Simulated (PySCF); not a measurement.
# C₈H₁₂: runs on many settings, part 2 of 3

PySCF 2.14.0. Atoms count from 0. Earlier steps stand in the parts before.

## 3. NMR shieldings: PBE0/MINI

The job: settings as JSON, then the geometry in Å.

```
{"job": {"kind": "nmr", "xc": "PBE0", "basis": "MINI", "pop": true, "scf": {"max_cycle": 51}}, "charge": 0, "multiplicity": 1}
C      2.664061     0.566197    -0.494110
C      1.946993    -0.467198    -1.030141
C      0.601654    -0.953240    -0.568310
C      0.121772    -2.151187    -1.036539
C     -0.171165    -0.078813     0.445872
C     -0.524941     1.408246     0.001945
C     -1.973672     1.219399     0.603292
C     -1.718990    -0.338763     0.678992
H      3.663935     0.839632    -0.889484
H      2.298154     1.171419     0.358510
H      2.385615    -1.048178    -1.875805
H     -0.842365    -2.582166    -0.702534
H      0.699592    -2.760001    -1.762397
H      0.387582    -0.081721     1.423926
H      0.092532     2.230348     0.447673
H     -0.529699     1.520994    -1.113318
H     -2.082296     1.691606     1.614107
H     -2.825789     1.550066    -0.045244
H     -1.999913    -0.848824     1.636642
H     -2.198363    -0.876817    -0.178189
```

With the program's defaults for keys left out, this is: GIAO PBE0/MINI NMR shielding, non-relativistic, gas phase.

The program printed:

```text
final grid: 154128 points
cycle   1  E = -309.1376812955  dE =  7.837e-01  |g| = 1.596e-01  |ddm| = 6.678e+00
cycle   2  E = -309.1426425532  dE = -4.961e-03  |g| = 1.289e-01  |ddm| = 5.176e-01
cycle   3  E = -309.1474251789  dE = -4.783e-03  |g| = 4.912e-02  |ddm| = 2.511e-01
cycle   4  E = -309.1481599518  dE = -7.348e-04  |g| = 1.496e-02  |ddm| = 9.106e-02
cycle   5  E = -309.1482358151  dE = -7.586e-05  |g| = 2.988e-03  |ddm| = 2.639e-02
cycle   6  E = -309.1482387457  dE = -2.931e-06  |g| = 1.015e-03  |ddm| = 6.126e-03
cycle   7  E = -309.1482391041  dE = -3.584e-07  |g| = 1.771e-04  |ddm| = 1.750e-03
cycle   8  E = -309.1482391144  dE = -1.038e-08  |g| = 3.893e-05  |ddm| = 2.916e-04
cycle   9  E = -309.1482391149  dE = -4.917e-10  |g| = 6.784e-06  |ddm| = 7.249e-05
converged SCF energy = -309.1482391149

GIAO shielding tensors (ppm)
atom      isotropic    diamagn.    paramagn.     s11        s22        s33       span
  0 C      108.778     246.449    -137.671     33.310     94.620    198.402    165.092
  1 C       98.520     241.243    -142.723     17.454     94.025    184.082    166.628
  2 C       98.263     236.686    -138.424     11.161     88.815    194.812    183.652
  3 C      107.501     246.741    -139.240     34.970     97.240    190.295    155.325
  4 C      183.156     226.843     -43.688    169.710    189.424    190.332     20.622
  5 C      186.081     235.161     -49.080    165.339    184.778    208.127     42.788
  6 C      195.179     240.179     -45.000    181.548    195.765    208.224     26.676
  7 C      188.437     237.328     -48.890    169.122    187.346    208.844     39.722
  8 H       23.724      27.119      -3.395     21.625     22.425     27.121      5.496
  9 H       24.303      25.223      -0.921     20.923     22.894     29.090      8.167
 10 H       22.983      28.267      -5.283     19.679     23.961     25.310      5.630
 11 H       24.109      26.679      -2.570     21.115     21.768     29.444      8.328
 12 H       23.958      28.256      -4.298     21.328     22.146     28.400      7.072
 13 H       26.470      24.407       2.063     22.034     25.540     31.835      9.801
 14 H       27.487      26.182       1.305     21.609     26.052     34.799     13.190
 15 H       27.715      24.234       3.481     22.876     27.171     33.099     10.223
 16 H       27.487      28.055      -0.568     23.102     24.161     35.198     12.095
 17 H       27.822      27.878      -0.056     23.198     23.566     36.703     13.505
 18 H       27.352      27.366      -0.014     22.425     23.977     35.654     13.229
 19 H       27.347      26.451       0.896     22.129     27.024     32.889     10.761
```

It took 6.3 s on 1 thread of Arm Neoverse V2, shared host; peak memory 0.48 GiB.

A normal end doesn't make this result sound: all coordinates were scaled by 1.03; the basis MINI is minimal.

## 4. Indirect couplings: WP04/IGLO-II

The job: settings as JSON, then the geometry in Å.

```
{"job": {"kind": "j", "xc": "WP04", "basis": "IGLO-II", "scf": {"damp": 2.0, "max_cycle": 76}}, "charge": 0, "multiplicity": 1}
C      2.586467     0.549706    -0.479718
C      1.890284    -0.453590    -1.000137
C      0.584130    -0.925476    -0.551757
C      0.118225    -2.088531    -1.006349
C     -0.166180    -0.076517     0.432885
C     -0.509651     1.367229     0.001888
C     -1.916186     1.183883     0.585720
C     -1.668922    -0.328896     0.659216
H      3.557218     0.815177    -0.863577
H      2.231217     1.137300     0.348068
H      2.316131    -1.017649    -1.821170
H     -0.817830    -2.506957    -0.682072
H      0.679216    -2.679613    -1.711065
H      0.376293    -0.079341     1.382452
H      0.089837     2.165386     0.434634
H     -0.514271     1.476693    -1.080891
H     -2.021647     1.642336     1.567094
H     -2.743484     1.504918    -0.043926
H     -1.941663    -0.824101     1.588973
H     -2.134333    -0.851279    -0.172999
```

With the program's defaults for keys left out, this is: WP04/IGLO-II indirect spin-spin coupling, non-relativistic, gas phase.

The program printed:

```text
damping 2.00 in the first 6 cycles
final grid: 154128 points
cycle   1  E = -320.0374002225  dE =  8.073e-01  |g| = 7.317e-01  |ddm| = 3.608e+00
cycle   2  E = -318.8905783037  dE =  1.147e+00  |g| = 2.271e+00  |ddm| = 1.054e+00
cycle   3  E = -310.2345966325  dE =  8.656e+00  |g| = 6.648e+00  |ddm| = 3.065e+00
cycle   4  E = -254.8403267034  dE =  5.539e+01  |g| = 1.789e+01  |ddm| = 7.280e+00
cycle   5  E = -131.3137417103  dE =  1.235e+02  |g| = 3.714e+01  |ddm| = 1.199e+01
cycle   6  E = -48.9705587437  dE =  8.234e+01  |g| = 2.178e+01  |ddm| = 2.158e+02
cycle   7  E = 45.7901045855  dE =  9.476e+01  |g| = 3.274e+01  |ddm| = 2.162e+02
cycle   8  E = -252.3498570958  dE = -2.981e+02  |g| = 1.237e+01  |ddm| = 2.125e+01
cycle   9  E = -214.5266478614  dE =  3.782e+01  |g| = 1.709e+01  |ddm| = 4.352e+01
cycle  10  E = -294.1036006090  dE = -7.958e+01  |g| = 6.977e+00  |ddm| = 5.046e+01
cycle  11  E = -227.2373846159  dE =  6.687e+01  |g| = 1.367e+01  |ddm| = 3.824e+01
cycle  12  E = -268.5743180992  dE = -4.134e+01  |g| = 9.940e+00  |ddm| = 1.818e+01
cycle  13  E = -303.9841074791  dE = -3.541e+01  |g| = 5.221e+00  |ddm| = 1.600e+01
cycle  14  E = -319.6474490140  dE = -1.566e+01  |g| = 1.463e+00  |ddm| = 1.038e+01
cycle  15  E = -319.7067697394  dE = -5.932e-02  |g| = 1.352e+00  |ddm| = 2.340e+00
cycle  16  E = -320.1688810661  dE = -4.621e-01  |g| = 2.007e-01  |ddm| = 1.199e+00
cycle  17  E = -320.1741164130  dE = -5.235e-03  |g| = 1.495e-01  |ddm| = 2.638e-01
cycle  18  E = -320.1793049973  dE = -5.189e-03  |g| = 4.557e-02  |ddm| = 1.272e-01
cycle  19  E = -320.1797877498  dE = -4.828e-04  |g| = 1.098e-02  |ddm| = 3.644e-02
cycle  20  E = -320.1798116494  dE = -2.390e-05  |g| = 4.323e-03  |ddm| = 1.112e-02
cycle  21  E = -320.1798155185  dE = -3.869e-06  |g| = 2.074e-03  |ddm| = 4.106e-03
cycle  22  E = -320.1798166733  dE = -1.155e-06  |g| = 1.735e-04  |ddm| = 1.748e-03
cycle  23  E = -320.1798166783  dE = -5.002e-09  |g| = 9.597e-05  |ddm| = 2.316e-04
cycle  24  E = -320.1798166804  dE = -2.129e-09  |g| = 2.056e-05  |ddm| = 8.730e-05
cycle  25  E = -320.1798166805  dE = -9.663e-11  |g| = 4.223e-06  |ddm| = 2.128e-05
converged SCF energy = -320.1798166805

Indirect spin-spin couplings (Hz)
  i      j    bonds     total        FC       PSO       DSO        SD
  0 C    1 C    1     79.043    88.752    -9.872     0.163         -
  0 C    2 C    2     -1.154    -1.178     0.043    -0.019         -
  0 C    3 C    3      7.085     6.453     0.723    -0.091         -
  0 C    4 C    3      2.490     2.533    -0.082     0.038         -
  0 C    5 C    4      0.232     0.239    -0.048     0.041         -
  0 C    8 H    1    169.576   168.651     0.322     0.604         -
  0 C    9 H    1    167.228   166.340     0.188     0.700         -
  0 C   10 H    2     -2.310    -0.577    -1.242    -0.490         -
  0 C   12 H    4     -1.277    -1.377     0.381    -0.280         -
  0 C   13 H    4     -0.889    -0.786    -0.270     0.167         -
  0 C   14 H    5      0.649     0.672    -0.228     0.205         -
  1 C    2 C    1     57.907    60.648    -3.014     0.273         -
  1 C    3 C    2      2.281     2.236     0.060    -0.015         -
  1 C    4 C    2      2.955     3.081    -0.165     0.040         -
  1 C    5 C    3      1.756     1.794    -0.066     0.028         -
  1 C    6 C    4     -0.306    -0.316     0.061    -0.051         -
  1 C    7 C    3      3.072     3.070     0.055    -0.053         -
  1 C    8 H    2     -2.673    -0.872    -1.312    -0.489         -
  1 C    9 H    2     -4.063    -2.217    -1.398    -0.449         -
  1 C   10 H    1    162.541   161.583     0.041     0.918         -
  1 C   11 H    3     13.231    13.325     0.361    -0.455         -
  1 C   12 H    3      9.429     9.521    -0.191     0.099         -
  1 C   13 H    3      1.805     1.975    -0.200     0.030         -
  1 C   14 H    4     -0.152    -0.062    -0.066    -0.024         -
  1 C   19 H    4     -0.529    -0.507     0.157    -0.179         -
  2 C    3 C    1     81.357    90.875    -9.729     0.211         -
  2 C    4 C    1     45.876    47.214    -1.649     0.311         -
  2 C    5 C    2     -2.970    -2.822    -0.196     0.048         -
  2 C    6 C    3      5.423     5.434     0.032    -0.042         -
  2 C    7 C    2     -1.859    -1.672    -0.221     0.034         -
  2 C    8 H    3     12.369    12.492     0.295    -0.418         -
  2 C    9 H    3      7.478     7.605    -0.198     0.071         -
  2 C   10 H    2      1.651     2.280    -0.507    -0.121         -
  2 C   11 H    2     -3.076    -1.224    -1.493    -0.358         -
  2 C   12 H    2     -3.242    -1.374    -1.494    -0.374         -
  2 C   13 H    2     -7.193    -7.199    -0.114     0.119         -
  2 C   14 H    3      1.298     1.379     0.070    -0.151         -
  2 C   15 H    3      5.317     5.227    -0.211     0.301         -
  2 C   16 H    4     -0.391    -0.356     0.265    -0.299         -
  2 C   17 H    4      1.497     1.522     0.179    -0.205         -
  2 C   18 H    3      1.500     1.615     0.059    -0.173         -
  2 C   19 H    3      4.635     4.782    -0.342     0.195         -
  3 C    4 C    2      1.872     2.135    -0.262    -0.001         -
  3 C    5 C    3      2.833     2.798     0.083    -0.048         -
  3 C    6 C    4     -0.326    -0.306     0.029    -0.049         -
  3 C    7 C    3      4.598     4.723    -0.154     0.028         -
  3 C    8 H    4     -1.357    -1.442     0.417    -0.332         -
  3 C    9 H    4     -1.937    -2.019     0.397    -0.316         -
  3 C   10 H    3      5.179     5.432    -0.310     0.058         -
  3 C   11 H    1    169.589   168.685     0.195     0.708         -
  3 C   12 H    1    167.744   166.807     0.255     0.681         -
  3 C   13 H    3      4.476     4.595     0.171    -0.290         -
  3 C   15 H    4     -0.331    -0.334     0.064    -0.061         -
  3 C   16 H    5      0.176     0.229     0.235    -0.287         -
  3 C   18 H    4     -0.394    -0.289    -0.015    -0.090         -
  4 C    5 C    1     28.980    27.886     0.830     0.264         -
  4 C    6 C    2     -7.426    -7.300    -0.191     0.065         -
  4 C    7 C    1     30.622    29.731     0.631     0.261         -
  4 C    8 H    4     -0.510    -0.488     0.239    -0.261         -
  4 C    9 H    4     -0.246    -0.331    -0.339     0.424         -
  4 C   10 H    3      4.956     5.020     0.302    -0.366         -
  4 C   11 H    3      5.783     5.840    -0.167     0.109         -
  4 C   12 H    3      9.987    10.104     0.290    -0.407         -
  4 C   13 H    1    142.277   140.798     0.265     1.214         -
  4 C   14 H    2     -4.197    -4.367     0.255    -0.085         -
  4 C   15 H    2     -5.222    -5.458     0.235     0.001         -
  4 C   16 H    3      0.930     0.991     0.089    -0.151         -
  4 C   17 H    3      9.266     9.392     0.281    -0.407         -
  4 C   18 H    2     -4.075    -4.206     0.229    -0.098         -
  4 C   19 H    2     -5.459    -5.735     0.294    -0.018         -
  5 C    6 C    1     29.143    28.080     0.847     0.216         -
  5 C    7 C    2     -8.355    -8.219    -0.186     0.050         -
  5 C    8 H    5      0.396     0.401     0.153    -0.158         -
  5 C    9 H    5      0.807     0.752    -0.349     0.404         -
  5 C   10 H    4     -0.517    -0.499     0.210    -0.228         -
  5 C   11 H    4     -1.224    -1.203     0.159    -0.181         -
  5 C   12 H    4     -0.860    -0.834     0.250    -0.276         -
  5 C   13 H    2     -6.135    -6.321     0.221    -0.035         -
  5 C   14 H    1    144.239   142.910     0.408     0.921         -
  5 C   15 H    1    144.206   142.895     0.350     0.962         -
  5 C   16 H    2     -4.994    -5.155     0.313    -0.152         -
  5 C   17 H    2     -4.166    -4.310     0.348    -0.204         -
  5 C   18 H    3      8.928     9.061     0.328    -0.460         -
  5 C   19 H    3      0.850     0.941     0.090    -0.181         -
  6 C    7 C    1     29.198    28.109     0.874     0.214         -
  6 C    9 H    6      0.213     0.221     0.055    -0.063         -
  6 C   10 H    5      0.195     0.216     0.253    -0.273         -
  6 C   13 H    3      0.930     0.987     0.101    -0.158         -
  6 C   14 H    2     -4.104    -4.246     0.345    -0.203         -
  6 C   15 H    2     -5.036    -5.207     0.313    -0.142         -
  6 C   16 H    1    141.716   140.273     0.587     0.856         -
  6 C   17 H    1    144.891   143.527     0.529     0.835         -
  6 C   18 H    2     -4.235    -4.384     0.372    -0.223         -
  6 C   19 H    2     -5.415    -5.588     0.298    -0.125         -
  7 C   10 H    4      0.741     0.767     0.253    -0.278         -
  7 C   11 H    4      0.436     0.388    -0.317     0.365         -
  7 C   12 H    4      0.798     0.832     0.238    -0.272         -
  7 C   13 H    2     -4.662    -4.807     0.192    -0.047         -
  7 C   14 H    3      9.392     9.522     0.324    -0.454         -
  7 C   15 H    3      0.760     0.842     0.106    -0.188         -
  7 C   16 H    2     -4.924    -5.087     0.325    -0.163         -
  7 C   17 H    2     -4.060    -4.205     0.354    -0.210         -
  7 C   18 H    1    144.641   143.279     0.475     0.888         -
  7 C   19 H    1    141.705   140.317     0.429     0.958         -
  8 H    9 H    2     -3.760    -3.816     3.394    -3.339         -
  8 H   10 H    3     12.228    12.676     0.072    -0.519         -
  8 H   11 H    5      1.903     2.018     1.236    -1.350         -
  8 H   12 H    5      1.405     1.485     0.751    -0.831         -
  8 H   13 H    5      0.712     0.812     0.836    -0.936         -
  9 H   10 H    3     17.924    18.529     2.578    -3.183         -
  9 H   11 H    5      1.308     1.425     1.027    -1.144         -
  9 H   12 H    5      1.214     1.342     1.129    -1.257         -
  9 H   13 H    5      0.910     0.729    -2.102     2.282         -
  9 H   14 H    6      0.252    -0.008    -2.387     2.648         -
 10 H   11 H    4     -1.119    -0.938     1.447    -1.628         -
 10 H   12 H    4     -0.979    -1.083    -1.683     1.786         -
 10 H   13 H    4     -1.234    -1.078     1.389    -1.545         -
 10 H   14 H    5     -0.168    -0.045     1.005    -1.129         -
 11 H   12 H    2     -3.586    -3.654     3.331    -3.263         -
 11 H   13 H    4     -3.321    -3.176     0.684    -0.829         -
 12 H   13 H    4     -3.294    -3.126     1.400    -1.567         -
 12 H   15 H    5      0.238     0.318     0.534    -0.615         -
 12 H   16 H    6     -0.156    -0.051     1.102    -1.207         -
 13 H   14 H    3      8.952     8.947    -0.395     0.399         -
 13 H   15 H    3      9.217     9.356     2.229    -2.368         -
 13 H   16 H    4     -0.320    -0.224    -0.153     0.057         -
 13 H   17 H    4     -1.465    -1.276     1.977    -2.165         -
 13 H   18 H    3      7.930     7.940    -0.372     0.361         -
 13 H   19 H    3      8.665     8.809     2.252    -2.396         -
 14 H   15 H    2    -14.471   -14.468     2.085    -2.088         -
 14 H   16 H    3      8.949     8.990    -0.146     0.105         -
 14 H   17 H    3      2.808     2.978     1.682    -1.852         -
 14 H   18 H    4      2.760     2.931     1.500    -1.671         -
 14 H   19 H    4     -1.168    -0.967     1.999    -2.200         -
 15 H   16 H    3      9.329     9.497     2.333    -2.501         -
 15 H   17 H    3      9.418     9.457    -0.170     0.131         -
 15 H   18 H    4     -1.154    -0.956     2.026    -2.224         -
 15 H   19 H    4     -0.346    -0.236    -0.122     0.012         -
 16 H   17 H    2    -14.210   -14.176     2.395    -2.429         -
 16 H   18 H    3      9.036     9.086    -0.064     0.013         -
 16 H   19 H    3      9.264     9.432     2.335    -2.504         -
 17 H   18 H    3      2.724     2.898     1.730    -1.905         -
 17 H   19 H    3      9.492     9.524    -0.225     0.193         -
 18 H   19 H    2    -14.076   -14.069     2.194    -2.201         -
```

It took 95 s on 1 thread of Arm Neoverse V2, shared host; peak memory 1 GiB.

Despite a damping factor outside the range 0 to 1, the SCF converged in 25 cycles.

Key values: J(C3,H11) 169.6 Hz, J(C0,H8) 169.6 Hz, J(C3,H12) 167.7 Hz (means over like pairs).

(Continued in part 3 of 3.)
